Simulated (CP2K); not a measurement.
# B3LYP/6-31G(d) (spherical functions) run of C3H8Si (SMILES CC(C)[SiH])

Aim: the energy change on altering one bond length of C3H8Si at B3LYP/6-31G* (spherical functions), from 2 runs. 

The results are computed with CP2K 2026.2.

2 further runs of the same task are left out: 2 set aside as unsound or not needed. Runs told in other sessions of the task aren't counted.

### 1 The molecule

C3H8Si: 12 atoms, total charge 0, spin state singlet. SMILES: `CC(C)[SiH]`. Geometry: relaxed at PBE0-D4/def2-TZVP. This is one conformer, not always the lowest.

Bond lengths: C1–C2 1.513 Å, C2–C3 1.532 Å, C2–Si4 1.900 Å, C1–H5 1.093 Å, C1–H6 1.093 Å, C1–H7 1.096 Å, C2–H8 1.091 Å, C3–H9 1.089 Å, C3–H10 1.146 Å, C3–H11 1.090 Å, Si4–H12 1.529 Å. Some angles: C1–C2–C3 114.4°, C1–C2–Si4 122.7°, C3–C2–Si4 84.0°, C1–C2–H8 111.2°, C3–C2–H8 110.2°, Si4–C2–H8 111.4°, C2–C1–H5 111.1°, C2–C1–H6 110.7°, C2–C1–H7 112.0°, C2–C3–H9 112.0°.

### 2 The energy at B3LYP/6-31G(d) (spherical functions)

gas.inp

```
&FORCE_EVAL
    METHOD QS
    &DFT
        BASIS_SET_FILE_NAME ./6_31gs.basis
        POTENTIAL_FILE_NAME POTENTIAL
        &QS
            METHOD GAPW
            EPS_DEFAULT 1.0E-10
        &END QS
        &MGRID
            CUTOFF 280
            REL_CUTOFF 50
            NGRIDS 4
        &END MGRID
        &POISSON
            PERIODIC NONE
            POISSON_SOLVER MULTIPOLE
        &END POISSON
        &SCF
            SCF_GUESS ATOMIC
            EPS_SCF 1.0E-07
            MAX_SCF 80
            ADDED_MOS 3
            &DIAGONALIZATION
                ALGORITHM STANDARD
            &END DIAGONALIZATION
            &MIXING
                METHOD DIRECT_P_MIXING
                ALPHA 0.4
            &END MIXING
        &END SCF
        &XC
            &XC_FUNCTIONAL
                &HYB_GGA_XC_B3LYP
                &END HYB_GGA_XC_B3LYP
            &END XC_FUNCTIONAL
            &HF
                FRACTION 0.2
                &SCREENING
                    EPS_SCHWARZ 1.0E-10
                &END SCREENING
                &MEMORY
                    MAX_MEMORY 1050
                &END MEMORY
            &END HF
        &END XC
        &PRINT
            &MOMENTS
                PERIODIC F
                REFERENCE COM
                MAX_MOMENT 1
            &END MOMENTS
            &MO ON
                ENERGIES T
                OCCUPATION_NUMBERS T
                NDIGITS 6
                &EACH
                    QS_SCF 0
                &END EACH
                ADD_LAST NUMERIC
            &END MO
            &LOWDIN ON
            &END LOWDIN
            &HIRSHFELD OFF
            &END HIRSHFELD
        &END PRINT
    &END DFT
    &SUBSYS
        &CELL
            ABC 10.7 10 10.7
            PERIODIC NONE
        &END CELL
        &COORD
            C     -0.253100     0.907000    -1.062800
            C      0.097600    -0.436300    -0.460200
            C      0.789900    -0.357500     0.904100
            Si    -1.169000    -1.505700     0.467600
            H     -0.840100     0.787500    -1.976500
            H     -0.850600     1.498900    -0.364400
            H      0.640200     1.486400    -1.322400
            H      0.694200    -1.034400    -1.150400
            H      0.750400     0.645900     1.325000
            H      0.284700    -1.010900     1.698600
            H      1.807500    -0.747500     0.908500
            H     -1.874800    -0.288600     1.067000
        &END COORD
        &TOPOLOGY
            &CENTER_COORDINATES
            &END CENTER_COORDINATES
        &END TOPOLOGY
        &KIND C
            BASIS_SET 6-31Gs
            POTENTIAL ALL
            LEBEDEV_GRID 194
            RADIAL_GRID 100
        &END KIND
        &KIND Si
            BASIS_SET 6-31Gs
            POTENTIAL ALL
            LEBEDEV_GRID 194
            RADIAL_GRID 100
        &END KIND
        &KIND H
            BASIS_SET 6-31Gs
            POTENTIAL ALL
            LEBEDEV_GRID 194
            RADIAL_GRID 100
        &END KIND
    &END SUBSYS
&END FORCE_EVAL
&GLOBAL
    PROJECT_NAME gas
    RUN_TYPE ENERGY
    PRINT_LEVEL MEDIUM
&END GLOBAL
```

Command:

```
$ OMP_NUM_THREADS=1 cp2k.psmp -i gas.inp > gas.out 2>&1
```

Standard output, cut to the lines that bear on the results:

```text
CP2K| version string:                                       CP2K version 2026.2
[...]
 GLOBAL| Method name                                                        CP2K
[...]
 GLOBAL| Run type                                                         ENERGY
[...]
 DFT| Spin restricted Kohn-Sham (RKS) calculation                            RKS
 DFT| Multiplicity                                                             1
[...]
 DFT| Charge                                                                   0
[...]
 FUNCTIONAL| HYB_GGA_XC_B3LYP:
[...]
 QS| Method:                                                                GAPW
[...]
 QS| Density cutoff [a.u.]:                                                140.0
[...]
 QS| Relative density cutoff [a.u.]:                                        25.0
[...]
                             - Atoms:                                         12
[...]
                             - Spherical basis functions:                     76
[...]
 Number of electrons:                                                         40
[...]
     1 P_Mix/Diag. 0.40E+00    4.9     0.45449552      -409.1993463857 -4.09E+02
[...]
    14 DIIS/Diag.  0.18E-06    1.7     0.00000008      -408.5564059187 -2.27E-13
  *** SCF run converged in    14 steps ***
[...]
  Overlap energy of the core charge distribution:               0.00000538023915
  Self energy of the core charge distribution:               -224.28243877283634
  Core Hamiltonian energy:                                   -179.66197153680196
  Hartree energy:                                              74.23917732101535
  Exchange-correlation energy:                                -11.67904449922439
  Hartree-Fock Exchange energy:                                -7.74626679622743
[...]
                     Mulliken Population Analysis
 #  Atom  Element  Kind  Atomic population                           Net charge
       1     C        1          6.437281                             -0.437281
       2     C        1          6.227016                             -0.227016
       3     C        1          6.532044                             -0.532044
       4     Si       2         13.829573                              0.170427
       5     H        3          0.852362                              0.147638
       6     H        3          0.846507                              0.153493
       7     H        3          0.859850                              0.140150
       8     H        3          0.848071                              0.151929
       9     H        3          0.800872                              0.199128
      10     H        3          0.851375                              0.148625
      11     H        3          0.807323                              0.192677
      12     H        3          1.107726                             -0.107726
[...]
  Dipole moment [Debye]
    X=  0.1500015E+01 Y=  0.1353378E+01 Z= -0.2364795E+00  Total=      2.0341090
 ENERGY| Total FORCE_EVAL ( QS ) energy [hartree]           -408.556405918667792
[...]
```

It took 28 s on 1 thread of Arm Neoverse V1, shared host; peak memory 0.64 GiB.

### 3 The distorted shape, same level

molecule.inp

```
&GLOBAL
  PROJECT_NAME molecule
  RUN_TYPE ENERGY
  PRINT_LEVEL MEDIUM
&END GLOBAL

&FORCE_EVAL
  METHOD QS
  &DFT
    BASIS_SET_FILE_NAME ./6_31gs.basis
    POTENTIAL_FILE_NAME POTENTIAL
    # Quickstep
    &QS
      METHOD GAPW
      EPS_DEFAULT 1.0E-10
    &END QS
    &MGRID
      CUTOFF 280
      REL_CUTOFF 50
      NGRIDS 4
    &END MGRID
    # isolated system
    &POISSON
      PERIODIC NONE
      POISSON_SOLVER MULTIPOLE
    &END POISSON
    &SCF
      SCF_GUESS ATOMIC
      EPS_SCF 1.0E-07
      MAX_SCF 100
      ADDED_MOS 3
      &DIAGONALIZATION
        ALGORITHM STANDARD
      &END DIAGONALIZATION
      &MIXING
        METHOD DIRECT_P_MIXING
        ALPHA 0.4
      &END MIXING
    &END SCF
    # exchange and correlation
    &XC
      &XC_FUNCTIONAL
        &HYB_GGA_XC_B3LYP
        &END HYB_GGA_XC_B3LYP
      &END XC_FUNCTIONAL
      # exact exchange
      &HF
        FRACTION 0.2
        &SCREENING
          EPS_SCHWARZ 1.0E-10
        &END SCREENING
        &MEMORY
          MAX_MEMORY 1050
        &END MEMORY
      &END HF
    &END XC
    &PRINT
      &MOMENTS
        PERIODIC F
        REFERENCE COM
        MAX_MOMENT 1
      &END MOMENTS
      &MO ON
        ENERGIES T
        OCCUPATION_NUMBERS T
        NDIGITS 6
        &EACH
          QS_SCF 0
        &END EACH
        ADD_LAST NUMERIC
      &END MO
      &LOWDIN ON
      &END LOWDIN
      &HIRSHFELD OFF
      &END HIRSHFELD
      &MO_MOLDEN ON
        NDIGITS 8
      &END MO_MOLDEN
    &END PRINT
  &END DFT
  &SUBSYS
    &CELL
      ABC 10.9 10 10.7
      PERIODIC NONE
    &END CELL
    &COORD
      C      5.336422     5.910400     4.426150
      C      5.687122     4.567100     5.028750
      C      6.379422     4.645900     6.393050
      Si     4.420522     3.497700     5.956550
      H      4.749422     5.790900     3.512450
      H      4.738922     6.502300     5.124550
      H      6.229722     6.489800     4.166550
      H      6.283722     3.969000     4.338550
      H      6.339922     5.649300     6.813950
      H      5.874222     3.992500     7.187550
      H      7.397022     4.255900     6.397450
      H      3.502978     5.079935     6.735773
    &END COORD
    &KIND C
      BASIS_SET 6-31Gs
      POTENTIAL ALL
      LEBEDEV_GRID 194
      RADIAL_GRID 100
    &END KIND
    &KIND Si
      BASIS_SET 6-31Gs
      POTENTIAL ALL
      LEBEDEV_GRID 194
      RADIAL_GRID 100
    &END KIND
    &KIND H
      BASIS_SET 6-31Gs
      POTENTIAL ALL
      LEBEDEV_GRID 194
      RADIAL_GRID 100
    &END KIND
  &END SUBSYS
&END FORCE_EVAL
```

Command:

```
$ OMP_NUM_THREADS=1 cp2k.psmp -i molecule.inp > molecule.out 2>&1
```

Standard output, cut to the lines that bear on the results:

```text
CP2K| version string:                                       CP2K version 2026.2
[...]
 GLOBAL| Method name                                                        CP2K
[...]
 GLOBAL| Run type                                                         ENERGY
[...]
 DFT| Spin restricted Kohn-Sham (RKS) calculation                            RKS
 DFT| Multiplicity                                                             1
[...]
 DFT| Charge                                                                   0
[...]
 FUNCTIONAL| HYB_GGA_XC_B3LYP:
[...]
 QS| Method:                                                                GAPW
[...]
 QS| Density cutoff [a.u.]:                                                140.0
[...]
 QS| Relative density cutoff [a.u.]:                                        25.0
[...]
                             - Atoms:                                         12
[...]
                             - Spherical basis functions:                     76
[...]
 Number of electrons:                                                         40
[...]
     1 P_Mix/Diag. 0.40E+00    5.0     0.45588073      -409.0995854220 -4.09E+02
[...]
    14 DIIS/Diag.  0.15E-06    1.8     0.00000009      -408.5267665157  0.00E+00
  *** SCF run converged in    14 steps ***
[...]
  Overlap energy of the core charge distribution:               0.00000536938813
  Self energy of the core charge distribution:               -224.28243877283634
  Core Hamiltonian energy:                                   -179.80841983863087
  Hartree energy:                                              74.37746361763458
  Exchange-correlation energy:                                -11.62646756168035
  Hartree-Fock Exchange energy:                                -7.72860955677892
[...]
  Dipole moment [Debye]
    X=  0.2197292E+01 Y=  0.4288562E+00 Z= -0.7379813E+00  Total=      2.3572495
 ENERGY| Total FORCE_EVAL ( QS ) energy [hartree]           -408.526766515695954
[...]
```

Wall time 29 s (1 thread of Arm Neoverse V1, shared host); peak memory 0.68 GiB.

### 4 Results

Level: B3LYP/6-31G* (spherical functions).

| quantity | value |
| --- | --- |
| first shape: total energy | -408.55641 Eh |
| first shape: dipole moment | 2.03 D |
| first shape: HOMO energy | -5.79 eV |
| first shape: LUMO energy | -1.39 eV |
| first shape: HOMO–LUMO gap | 4.39 eV |
| distorted shape: total energy | -408.52677 Eh |
| distorted shape: dipole moment | 2.36 D |
| distorted shape: HOMO energy | -5.95 eV |
| distorted shape: LUMO energy | -1.58 eV |
| distorted shape: HOMO–LUMO gap | 4.37 eV |
| energy change with the Si4–H12 bond stretched from 1.529 to 1.988 Å | 0.807 eV |

What this shows: With the Si4–H12 bond stretched from 1.529 to 1.988 Å the energy rises by 0.81 eV (18.6 kcal/mol). The first shape isn't relaxed at this level, so the change isn't measured from a minimum.
